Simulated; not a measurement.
# C2HFMgN2: the cost of one run

Method: RKS PBE0-D4/def2-SVP; program: unnamed code.

### Step 1. The starting structure

SMILES `FC1N=C=N1`, 6 atoms, charge 0, spin multiplicity 1.

Atoms are counted from 1 here; the program's logs count them from 0.

Bond lengths: F1–C2 1.337 Å, C2–N3 1.455 Å, C2–N5 1.455 Å, C2–H6 1.105 Å, N3–C4 1.395 Å, C4–N5 1.395 Å. Angles: F1–C2–N3 117.8°, F1–C2–N5 117.8°, F1–C2–H6 111.1°, N3–C2–N5 70.7°, N3–C2–H6 117.1°, N5–C2–H6 117.1°, C2–N3–C4 95.2°, N3–C4–N5 74.2°, C2–N5–C4 95.2°.

Geometry (Å):

| atom | x (Å) | y (Å) | z (Å) |
| --- | --- | --- | --- |
| F1 | -1.5911 | 0.4212 | -0.5557 |
| C2 | -0.4114 | 0.2778 | 0.0568 |
| N3 | 0.1084 | -1.0709 | 0.2223 |
| C4 | 1.4507 | -0.7013 | 0.1302 |
| N5 | 0.7705 | 0.1133 | -0.7755 |
| H6 | -0.3272 | 0.9598 | 0.9219 |

This geometry comes from a loose relaxation at PBE in a small basis, which is not shown.

### Step 4. Setting up the map

The probe is moved over the plane through the molecule's long axis and the normal of its main plane (x and y are the axes of that plane, centred on the molecule).

The axes are (1) x of the probe's Mg atom: 13 values from −5.28 Å; (2) z of the probe's Mg atom: 11 values from −4.40 Å.

Nothing else is relaxed (molecule and probe rigid). Energies count from molecule and probe far apart, each relaxed in its own basis (no counterpoise correction). Points are written as (first, second).

The probe Mg2+ moves over a plane: the plane through the molecule's long axis and the normal of its main plane. The molecule is turned into the frame of its main axes, as the inputs below show.

(The set-up runs are not shown.)

### Step 5. Grid point (−1.76 Å, 3.52 Å)

Contents of input.yaml:

```yaml
crystal:
  periodic: [false, false, false]
  atoms:
    - { symbol: F, position_ang: [1.776709, 2.7e-05, 0.129747] }
    - { symbol: C, position_ang: [0.572111, -7.0e-06, -0.412131] }
    - { symbol: "N", position_ang: [-0.430246, -0.82372, 0.201108] }
    - { symbol: C, position_ang: [-1.488252, -1.0e-05, -0.119824] }
    - { symbol: "N", position_ang: [-0.430322, 0.823711, 0.201101] }
    - { symbol: H, position_ang: [0.629887, 3.7e-05, -1.506382] }
    - { symbol: Mg, position_ang: [-1.76, 0.0, 3.52] }
total_charge: 2
basis:
  gaussian: { orbitals: def2-SVP }
hamiltonian:
  xc: pbe0
  dispersion: d4
output:
  forces: true
```

On the command line:

```sh
> dft run input.yaml --threads 1 --pin off --max-ram 2560MiB --backend cpu --events-out ev --progress --plain --runs-dir out
```

What time and memory should one allow on 1 thread of AMD EPYC 7R43 (Zen 3), shared host?

About 4.1 s, with a peak of 0.18 GiB.
